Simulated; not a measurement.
# Cd2CuB2: from a guess to a relaxed structure, part 2 of 2

Aim: relax a trial structure of Cd2CuB2 and see where it ends.

DFT PBE, scalar-relativistic, plane waves, PAW. The steps go on from the part before.

## 4. Full relaxation

The end of the coarse run is made exact in the group found at a tolerance of 0.06 Å and reduced to its primitive cell.

input.yaml

```yaml
crystal:
  lattice:
    - [4.7436468436, 0.0, 0.0]
    - [-2.3718234218, 4.1081186731, 0.0]
    - [0.0, 0.0, 5.3752045613]
  atoms:
    - { symbol: Cd, position: [0.3333333333, 0.6666666667, 0.5] }
    - { symbol: Cd, position: [0.6666666667, 0.3333333333, 0.5] }
    - { symbol: Cu, position: [0.0, 0.0, 0.5] }
    - { symbol: B, position: [0.0, 0.0, 0.148146753] }
    - { symbol: B, position: [0.0, 0.0, 0.851853247] }
basis:
  ecutwfc: 420
kpoints:
  mp_grid: { grid: [12, 12, 8] }
hamiltonian:
  xc: pbe
scf:
  occupations: { method: gaussian, width: 0.1 }
output:
  forces: true
  stress: true
  eigenvalues: true
  write_density: true
  write_potential: true
  elf: true
  volumetric_format: npy
relax:
  adjacent_minimum: "off"
  f_tol: 0.01
  max_steps: 80
  cell: { stress_tol: 0.05 }
```

On the command line:

```
$ dft run input.yaml --threads 1 --pin off --max-ram 2560MiB --backend cpu --events-out ev --progress --plain --runs-dir out
```

The program printed:

```text
Warning: RAYON_NUM_THREADS=1 ignored (pool sized by the plan → 1); use --threads N
Engine: dft, aarch64-unknown-linux-gnu
Pseudopotentials: kind: paw
Pseudopotential: Cd, paw, valence charge 20, recommended cutoff 420 eV (normal), Cd.paw
Pseudopotential: Cu, paw, valence charge 19, recommended cutoff 420 eV (normal), Cu.paw
Pseudopotential: B, paw, valence charge 3, recommended cutoff 420 eV (normal), B.paw
Functional definition: PBE
  parameter kappa = 0.804
  parameter beta = 0.06672455060314922
  exchange = pbe_x(kappa = kappa, mu = beta*pi^2/3)
  correlation = pbe_c(beta = beta)
Crystal: 5 atoms, lattice volume = 104.749 Å³
Basis set: ecut = 420 eV, 2015 PW (Γ), exchange–correlation on 64×64×72 points (8 copies of the dense FFT grid, shifted against one another)
Bands: 39, of which v1, the nominal top of the filled ones, is band 33 counted from 1 (32 counted from 0)
Symmetry: 24 space group operations
Space group: P6/mmm (ITA 191), of the structure as read, at distance tolerance 4.7e-5 Å
k-points: 95 of 1152
Non-local potential: Cd, projectors of the file, l = 0: 3, l = 1: 2, l = 2: 2, l = 3: 1
Non-local potential: Cu, projectors of the file, l = 0: 3, l = 1: 2, l = 2: 3, l = 3: 1
Non-local potential: B, projectors of the file, l = 0: 2, l = 1: 2, l = 2: 1
PAW form: soft (Blöchl's): semilocal exchange-correlation on the pseudo side does not see the compensation charge
PAW one-centre angular grid: Cd, 590 points (default); XC on 64 Gauss nodes
PAW one-centre angular grid: Cu, 590 points (default); XC on 64 Gauss nodes
PAW one-centre angular grid: B, 110 points (default); XC on 64 Gauss nodes
Initial density: superposition of atomic densities (neutral atoms: chi_scale 0, normalization atom), corrected by the library's trained network
Initial wavefunctions: pseudopotential atomic-orbital guess
Functional: x = pbe(κ = 0.804, μ = 0.2195149727645171), c = pbe(β = 0.06672455060314922)
SCF iter   1: F=—  HF=-23441.510626 eV  |F-HF|=—  |Δ(HF+E_count)|=         —  Δρ=1.21e-2  dr2=1.12e-1  ethr=1.77e-3  ⟨swp⟩=5.6  Hψ=13415  notcnv=0  defer=2
preconditioner: auto → LDOS  [metal: Δε(μ)=0.023 eV  Ē_g=9.775 eV  σ=0.100 eV  W_gap=0.13  n_scr=22 (ndim 8)  ℏωp=23.2 eV  f_vac=0.191  D(μ)=1.41/eV (n_scr^D=8)  β→1.0]
SCF iter   2: F=—  HF=-23441.538922 eV  |F-HF|=—  |Δ(HF+E_count)|=   2.83e-2  Δρ=1.88e-2  dr2=2.15e-1  ethr=1.72e-4  ⟨swp⟩=2.0  Hψ=8008  notcnv=0  defer=161
SCF iter   3: F=—  HF=-23441.499066 eV  |F-HF|=—  |Δ(HF+E_count)|=   3.99e-2  Δρ=6.77e-3  dr2=3.04e-2  ethr=1.72e-4  ⟨swp⟩=2.0  Hψ=7075  notcnv=0  defer=161
SCF iter   4: F=—  HF=-23441.493730 eV  |F-HF|=—  |Δ(HF+E_count)|=   5.34e-3  Δρ=1.42e-3  dr2=1.35e-3  ethr=4.68e-5  ⟨swp⟩=2.0  Hψ=5112  notcnv=0  defer=119
SCF iter   5: F=—  HF=-23441.493430 eV  |F-HF|=—  |Δ(HF+E_count)|=   3.00e-4  Δρ=2.15e-4  dr2=4.61e-5  ethr=2.08e-6  ⟨swp⟩=2.0  Hψ=6199  notcnv=0  defer=119
SCF iter   6: F=—  HF=-23441.493464 eV  |F-HF|=—  |Δ(HF+E_count)|=   3.40e-5  Δρ=1.42e-4  dr2=1.59e-5  ethr=7.10e-8  ⟨swp⟩=2.0  Hψ=5484  notcnv=0  defer=119
SCF iter   7: F=—  HF=-23441.493460 eV  |F-HF|=—  |Δ(HF+E_count)|=   3.74e-6  Δρ=1.58e-5  dr2=2.05e-7  ethr=2.44e-8  ⟨swp⟩=2.0  Hψ=5366  notcnv=0  defer=119
SCF iter   8: F=—  HF=-23441.493460 eV  |F-HF|=—  |Δ(HF+E_count)|=   3.20e-7  Δρ=1.40e-5  dr2=1.51e-7  ethr=1.54e-10  ⟨swp⟩=12.8  Hψ=24555  notcnv=0
SCF iter   9: F=-23441.493460 eV  HF=-23441.493460 eV  |F-HF|=7.20e-10  |Δ(HF+E_count)|=   9.11e-9  Δρ=1.70e-6  dr2=2.58e-9  ethr=1.54e-10  ⟨swp⟩=5.9  Hψ=21061  notcnv=0
SCF 1 converged in 9 iterations: F = -23441.493460 eV  dr2 = 2.58e-9
relax step   1: F+E_penalty+E_count = -23441.49346031 eV  Δ(F+E_penalty+E_count) = +0.000e0 eV  max|allowed force component| = 1.422e-3 eV/Å  Δτ_max = 0.0000 Å  P = +0.176 GPa  Ω = 104.749 Å³  (9 SCF iters, dr2 threshold 1.00e-7 eV, accepted)
Crystal: 5 atoms, lattice volume = 105.141 Å³
Initial density: handed on by an earlier stage of this run
Initial wavefunctions: those handed on with the density
iter 1 solved again at ethr=1.13e-6 eV; its pass at ethr=3.10e-3 eV (dr2=7.33e-4 eV) is discarded
SCF iter   1: F=—  HF=-23441.493579 eV  |F-HF|=—  |Δ(HF+E_count)|=         —  Δρ=8.87e-4  dr2=7.30e-4  ethr=1.13e-6  ⟨swp⟩=2.5  Hψ=15692  notcnv=0
preconditioner: auto → LDOS  [metal: Δε(μ)=0.034 eV  Ē_g=9.745 eV  σ=0.100 eV  W_gap=0.19  n_scr=22 (ndim 8)  ℏωp=23.2 eV  f_vac=0.194  D(μ)=1.45/eV (n_scr^D=8)  β→1.0]
SCF iter   2: F=—  HF=-23441.493618 eV  |F-HF|=—  |Δ(HF+E_count)|=   3.85e-5  Δρ=1.17e-3  dr2=8.56e-4  ethr=1.12e-6  ⟨swp⟩=2.0  Hψ=6775  notcnv=0
SCF iter   3: F=—  HF=-23441.493469 eV  |F-HF|=—  |Δ(HF+E_count)|=   1.49e-4  Δρ=2.28e-4  dr2=2.96e-5  ethr=1.12e-6  ⟨swp⟩=2.0  Hψ=4261  notcnv=0
SCF iter   4: F=—  HF=-23441.493488 eV  |F-HF|=—  |Δ(HF+E_count)|=   1.84e-5  Δρ=6.36e-5  dr2=3.01e-6  ethr=4.55e-8  ⟨swp⟩=2.0  Hψ=5373  notcnv=0
SCF iter   5: F=—  HF=-23441.493488 eV  |F-HF|=—  |Δ(HF+E_count)|=   8.61e-8  Δρ=3.32e-5  dr2=8.19e-7  ethr=4.63e-9  ⟨swp⟩=2.0  Hψ=5000  notcnv=0
SCF iter   6: F=-23441.493487 eV  HF=-23441.493487 eV  |F-HF|=1.82e-8  |Δ(HF+E_count)|=   9.18e-8  Δρ=6.14e-6  dr2=3.41e-8  ethr=1.98e-10  ⟨swp⟩=6.9  Hψ=24132  notcnv=0
SCF 2 converged in 6 iterations: F = -23441.493487 eV  dr2 = 3.41e-8
relax step   2: F+E_penalty+E_count = -23441.49348745 eV  Δ(F+E_penalty+E_count) = -2.713e-5 eV  max|allowed force component| = 1.832e-3 eV/Å  Δτ_max = 0.0000 Å  P = -0.017 GPa  Ω = 105.141 Å³  energy of the carried Pulay correction = -1.748e-4 eV  (6 SCF iters, dr2 threshold 1.28e-7 eV, accepted)
Crystal: 5 atoms, lattice volume = 105.079 Å³
iter 1 solved again at ethr=1.63e-8 eV; its pass at ethr=3.10e-3 eV (dr2=1.06e-5 eV) is discarded
SCF iter   1: F=—  HF=-23441.493520 eV  |F-HF|=—  |Δ(HF+E_count)|=         —  Δρ=1.17e-4  dr2=1.09e-5  ethr=1.63e-8  ⟨swp⟩=2.2  Hψ=15791  notcnv=0
preconditioner: auto → LDOS  [metal: Δε(μ)=0.034 eV  Ē_g=9.741 eV  σ=0.100 eV  W_gap=0.19  n_scr=22 (ndim 8)  ℏωp=23.2 eV  f_vac=0.194  D(μ)=1.45/eV (n_scr^D=8)  β→1.0]
SCF iter   2: F=—  HF=-23441.493535 eV  |F-HF|=—  |Δ(HF+E_count)|=   1.54e-5  Δρ=1.74e-4  dr2=1.89e-5  ethr=1.63e-8  ⟨swp⟩=2.0  Hψ=6771  notcnv=0
SCF iter   3: F=—  HF=-23441.493532 eV  |F-HF|=—  |Δ(HF+E_count)|=   3.26e-6  Δρ=4.27e-5  dr2=1.11e-6  ethr=1.63e-8  ⟨swp⟩=2.0  Hψ=6755  notcnv=0
SCF iter   4: F=—  HF=-23441.493532 eV  |F-HF|=—  |Δ(HF+E_count)|=   2.66e-7  Δρ=4.48e-6  dr2=1.59e-8  ethr=1.71e-9  ⟨swp⟩=2.0  Hψ=4589  notcnv=0
SCF iter   5: F=—  HF=-23441.493532 eV  |F-HF|=—  |Δ(HF+E_count)|=   1.11e-9  Δρ=4.15e-6  dr2=1.27e-8  ethr=1.77e-11  ⟨swp⟩=7.0  Hψ=20684  notcnv=0
SCF iter   6: F=-23441.493532 eV  HF=-23441.493532 eV  |F-HF|=2.13e-9  |Δ(HF+E_count)|=  9.97e-10  Δρ=1.85e-6  dr2=2.33e-9  ethr=1.77e-11  ⟨swp⟩=6.8  Hψ=18352  notcnv=0
SCF 3 converged in 6 iterations: F = -23441.493532 eV  dr2 = 2.33e-9
relax step   3: F+E_penalty+E_count = -23441.49353180 eV  Δ(F+E_penalty+E_count) = -4.436e-5 eV  max|allowed force component| = 1.730e-3 eV/Å  Δτ_max = 0.0000 Å  P = +0.008 GPa  Ω = 105.079 Å³  energy of the carried Pulay correction = -1.485e-4 eV  (6 SCF iters, dr2 threshold 1.15e-8 eV, accepted)
Initial wavefunctions: pseudopotential atomic-orbital guess (no wavefunctions were taken with the density)
iter 1 solved again at ethr=1.53e-7 eV; its pass at ethr=3.10e-3 eV (dr2=9.97e-5 eV) is discarded
SCF iter   1: F=—  HF=-23441.493498 eV  |F-HF|=—  |Δ(HF+E_count)|=         —  Δρ=6.23e-5  dr2=9.78e-8  ethr=1.53e-7  ⟨swp⟩=3.0  Hψ=22658  notcnv=0
preconditioner: auto → LDOS  [metal: Δε(μ)=0.034 eV  Ē_g=9.742 eV  σ=0.100 eV  W_gap=0.19  n_scr=22 (ndim 8)  ℏωp=23.2 eV  f_vac=0.194  D(μ)=1.45/eV (n_scr^D=8)  β→1.0]
SCF iter   2: F=—  HF=-23441.493681 eV  |F-HF|=—  |Δ(HF+E_count)|=   1.84e-4  Δρ=3.28e-6  dr2=8.42e-9  ethr=1.51e-10  ⟨swp⟩=2.4  Hψ=6310  notcnv=0
SCF iter   3: F=—  HF=-23441.493681 eV  |F-HF|=—  |Δ(HF+E_count)|=   1.24e-9  Δρ=4.22e-6  dr2=1.31e-8  ethr=1.30e-11  ⟨swp⟩=2.0  Hψ=6792  notcnv=0
SCF iter   4: F=—  HF=-23441.493681 eV  |F-HF|=—  |Δ(HF+E_count)|=   1.56e-9  Δρ=1.06e-6  dr2=7.36e-10  ethr=1.30e-11  ⟨swp⟩=2.0  Hψ=6399  notcnv=0
SCF iter   5: F=—  HF=-23441.493681 eV  |F-HF|=—  |Δ(HF+E_count)|=  3.64e-11  Δρ=4.17e-7  dr2=1.43e-10  ethr=1.13e-12  ⟨swp⟩=2.0  Hψ=6368  notcnv=0
SCF iter   6: F=-23441.493681 eV  HF=-23441.493681 eV  |F-HF|=0.00e0  |Δ(HF+E_count)|=  1.46e-11  Δρ=6.46e-8  dr2=6.89e-12  ethr=1.00e-12  ⟨swp⟩=6.1  Hψ=15854  notcnv=0
SCF 4 converged in 6 iterations: F = -23441.493681 eV  dr2 = 6.89e-12
relax step   4: F+E_penalty+E_count = -23441.49368141 eV  Δ(F+E_penalty+E_count) = -1.496e-4 eV  max|allowed force component| = 1.705e-3 eV/Å  Δτ_max = 0.0000 Å  P = +0.008 GPa  Ω = 105.079 Å³  stress off target by 2.70e-2 GPa  SCF on the basis re-selected at this cell (its energy is not comparable with the rows above)  (6 SCF iters)
basis re-selected at this cell: Δ(F+E_penalty+E_count) = -1.496e-4 eV, ΔP = +0.000 GPa vs the last step (what re-selecting the basis moved, of the pressure what is left beyond the Pulay correction that the steps carried, after the strain that the cell walked since its last selection, with what the two solves' SCF thresholds leave and, on support functions, any second-order correction that the steps lacked; it is no measure of the basis error at this ecutwfc). This SCF's stress stands 2.70e-2 GPa from its target on what of the cell is left free (relax.cell.stress_tol is 5.00e-2 GPa) and its largest allowed force component is 1.70e-3 eV/Å (relax.f_tol is 1.00e-2 eV/Å): within both
SCF converged after 6 iterations
Free energy (F): -23441.493681 eV
Harris-Foulkes:  -23441.493681 eV  (|F-HF|=0.00e0)
Internal energy: -23441.486415 eV  (E = F + TS)
E sigma→0 (E₀):  -23441.490048 eV
Entropy (-TS):   -0.007266 eV (-1.453 meV/atom)
Fermi energy:    7.660676 eV
--- Per-component energies (eV) ---
  E_band       = -1600.386631
  E_kinetic    = 1392.095097
  E_local      = -15918.940069  (includes V_loc(G=0)·N_el)
  E_nonlocal   = 470.316559
  E_hartree    = 7301.372922
  E_xc         = -503.407783
  E_vxc        = -629.826914  (∫ρ·V_xc dr)
  E_paw        = -9974.939196  (= ΣΔE_a)
  E_vpaw       = -1516.777368  (= ΣTr[D̂ρ^β])
  E_aug_tail   = 0.000293  (compensation charges beyond the density's cutoff)
  E_ewald      = -6207.984238
  E_smearing   = -0.007266  (= −TS)
  E_closure    = 0.000000  (closes the sum)
  Σ components = -23441.493681   (vs F -23441.493681, Δ=0.00e0)
--- Forces (eV/Å), atoms counted from 1 ---
  atom   1  Cd     0.00000000     0.00000000     0.00000000
  atom   2  Cd     0.00000000     0.00000000    -0.00000000
  atom   3  Cu     0.00000000     0.00000000     0.00000000
  atom   4  B     -0.00000000     0.00000000    -0.00170460
  atom   5  B      0.00000000    -0.00000000     0.00170460
  max |Σ_I F_I| component: 9.25e-18 eV/Å
--- Stress (GPa, compression-positive) ---
       -0.001036       0.000000       0.000000
        0.000000      -0.001036      -0.000000
        0.000000      -0.000000       0.026957
  P = ⅓ Tr σ = 0.0083 GPa (0.083 kbar)
--- Band table (eV; the first three rows and the last of 95) ---
  k-point 0: bands = ["-106.2185", "-95.3249", "-95.3138", "-63.8133", "-63.4238", "-63.4238", "-56.4185", "-56.4185", "-56.3647", "-56.3524", "-56.3501", "-56.3501", "-2.1350", "-1.5308", "-1.5308", "-1.4248", "-1.4248", "-1.3269", "-1.3269", "-1.0224", "-0.8790", "-0.8790", "-0.7705", "1.9964", "2.7089", "3.6227", "3.6227", "3.6643", "3.7600", "3.7600", "7.0918", "7.0918", "8.7274", "10.7722", "10.7722", "11.3212", "11.4764", "12.3560", "12.3560"]
  k-point 1: bands = ["-106.2185", "-95.3249", "-95.3138", "-63.8133", "-63.4238", "-63.4238", "-56.4185", "-56.4185", "-56.3648", "-56.3524", "-56.3501", "-56.3501", "-2.1258", "-1.5308", "-1.5308", "-1.4253", "-1.4253", "-1.3263", "-1.3263", "-0.9660", "-0.8798", "-0.8798", "-0.7695", "1.7527", "2.5132", "3.6072", "3.6072", "3.7605", "3.7605", "4.1442", "7.1927", "7.1927", "8.7055", "10.8019", "10.8019", "10.9632", "11.5146", "11.5292", "11.5292"]
  k-point 2: bands = ["-106.2185", "-95.3249", "-95.3138", "-63.8133", "-63.4238", "-63.4238", "-56.4185", "-56.4185", "-56.3648", "-56.3524", "-56.3501", "-56.3501", "-2.1048", "-1.5307", "-1.5307", "-1.4266", "-1.4266", "-1.3249", "-1.3249", "-0.8816", "-0.8816", "-0.7929", "-0.7671", "1.1553", "2.4250", "3.5714", "3.5714", "3.7616", "3.7616", "4.9229", "7.4758", "7.4758", "8.6039", "10.4779", "10.5985", "10.5985", "10.8773", "10.8773", "11.6157"]
  k-point 94: bands = ["-106.2185", "-95.3194", "-95.3194", "-63.8133", "-63.4238", "-63.4238", "-56.4249", "-56.3843", "-56.3843", "-56.3586", "-56.3586", "-56.3438", "-2.2845", "-1.7885", "-1.7885", "-1.6691", "-1.2019", "-1.2019", "-0.8861", "-0.8861", "-0.7420", "-0.3941", "0.2168", "1.1661", "3.4300", "3.4300", "3.5290", "3.5290", "3.5910", "4.3469", "4.3469", "6.6408", "7.0249", "7.0249", "11.4106", "12.1999", "12.1999", "12.5024", "12.5024"]
--- Relaxed structure (3 steps of the walk, 3 accepted, 1 SCFs on fresh bases) ---
  F+E_penalty+E_count = -23441.49368141 eV   max|allowed force component| = 1.705e-3 eV/Å   (the final SCF, on the basis selected at the relaxed cell)
  cell:  # Å, volume = 105.0788 Å³
    - [4.7504711332488405, 5.168185875693061e-34, -1.4971707232487822e-19]
    - [-2.3752355666244203, 4.114028681338147, 7.485853616243955e-20]
    - [-1.6965004280510366e-19, 2.928132848916138e-34, 5.37664013256958]
  atoms:
    - { symbol: Cd, position: [0.3333333333333333, 0.6666666666666667, 0.5] }
    - { symbol: Cd, position: [0.6666666666666667, 0.3333333333333333, 0.5] }
    - { symbol: Cu, position: [-4.81482486096809e-35, -1.1231922749991277e-35, 0.5] }
    - { symbol: B, position: [1.1225016264848234e-22, -7.935597595102536e-36, 0.148141399406993] }
    - { symbol: B, position: [-1.1225016264856283e-22, -5.005530790756982e-36, 0.851858600593007] }
```

Wall time 77 s (1 thread of Arm Neoverse V2, shared host); peak memory 0.57 GiB.

The steps of the relaxation:

| step | E - E(step 1) (eV/cell) | largest force component (eV/Å) | pressure (GPa) | volume (Å³) |
| --- | --- | --- | --- | --- |
| 1 | 0.0000 | 0.0014 | 0.18 | 104.75 |
| 2 | 0.0000 | 0.0018 | -0.02 | 105.14 |
| 3 | -0.0001 | 0.0017 | 0.01 | 105.08 |
| 4 | -0.0002 | 0.0017 | 0.01 | 105.08 |

Step 1 is the start. Step 4 repeats the geometry before it on a plane-wave basis chosen anew for that cell, so its energy need not be comparable with the rows above.

|  | before | after | change |
| --- | --- | --- | --- |
| a (Å) | 4.744 | 4.750 | +0.1 % |
| b (Å) | 4.744 | 4.750 | +0.1 % |
| c (Å) | 5.375 | 5.377 | 0.0 % |
| volume (Å³/atom) | 20.95 | 21.02 | +0.3 % |
| shortest distance (Å) | 1.593 | 1.593 | 0.0 % |
| space group (0.01 Å) | P6/mmm | P6/mmm | same |

The run keeps the 24 symmetry operations of the start, so it could not have lowered the symmetry.

Density in a lattice plane of the grid's cell (edges 4.75 and 5.38 Å, at 1.000 of the third edge), which holds Cu and B.

Ten even steps from '0' (0.01 e/Å³) to '9' (63.03 e/Å³):
```
0000000000000000000000
0000000000000000000000
0000000000000000000000
0000000000000000000000
0000000000000000000000
0000000000000000000000
0000000000000000000000
1000000000000000000000
5310000000000000000013
9620000000000000000026
5310000000000000000013
1000000000000000000000
0000000000000000000000
0000000000000000000000
0000000000000000000000
0000000000000000000000
0000000000000000000000
0000000000000000000000
0000000000000000000000
0000000000000000000000
```
Columns run along the first of these edges and rows up along the second, over one cell in 22 and 20 even steps from the bottom left corner. Atoms in the plane (fractional): Cu at (1.00, 0.50), B at (0.00, 0.15), B at (1.00, 0.85).

ELF in the same plane.

Ten even steps from ' ' (0.01) to '@' (0.97):
```
@@@@%%%%##++==::..          ..::==++##%%%%@@
----==++++++--::..          ..::--++++++==--
    ..--++==--::..          ..::--==++--..  
----++****++==::....      ....::==++****++--
%%%%%%%%##**==::..............::==**##%%%%%%
######****++--::::..........::::--++****####
::::::--------::::::::::::::::::--------::::
--::::....::::::::::::::::::::::::::....::::
##**--::..::::::::::::::::::::::::::..::--**
@@%%==::..::::::::::::::::::::::::::..::==%%
##**--::..::::::::::::::::::::::::::..::--**
--::::....::::::::::::::::::::::::::....::::
::::::--------::::::::::::::::::--------::::
######****++--::::..........::::--++****####
%%%%%%%%##**==::..............::==**##%%%%%%
----++****++==::....      ....::==++****++--
    ..--++==--::..          ..::--==++--..  
----==++++++--::..          ..::--++++++==--
@@@@%%%%##++==::..          ..::==++##%%%%@@
@@@@@@@@%%**==::..          ..::==**%%@@@@@@
```
Columns run along the first of these edges and rows up along the second, over one cell in 22 and 20 even steps from the bottom left corner. Atoms in the plane (fractional): Cu at (1.00, 0.50), B at (0.00, 0.15), B at (1.00, 0.85).

Both are smooth fields of the valence electrons: close to the nuclei they are not physical.

Maxima of ELF outside the ion cores: 0.97 on the B–B line, 0.8 Å from B; 0.90 in the shell around B, 0.6 Å from B.

## 5. Summary of results

What follows sums up all 2 parts. Changes of volume or cell count from the first structure of part 1.

```
                              quantity                                                                       value
symmetry at the end (tolerance 0.05 Å)                                                space group P6/mmm (No. 191)
                     conventional cell  a = 4.750 Å, b = 4.750 Å, c = 5.377 Å, α = 90.00°, β = 90.00°, γ = 120.00°
                                volume                                                               21.02 Å³/atom
              energy over the elements                                                               +0.88 eV/atom
                       gap on the mesh                                                                none (metal)
```

**Reading.** The space group P6/mmm (No. 191) is kept, and the volume per atom grows by 28.4 % from the first guess. The formation energy is positive, so the separate elements lie lower. No finished test with a distortion of lower symmetry is shown, so the end may be a saddle point.
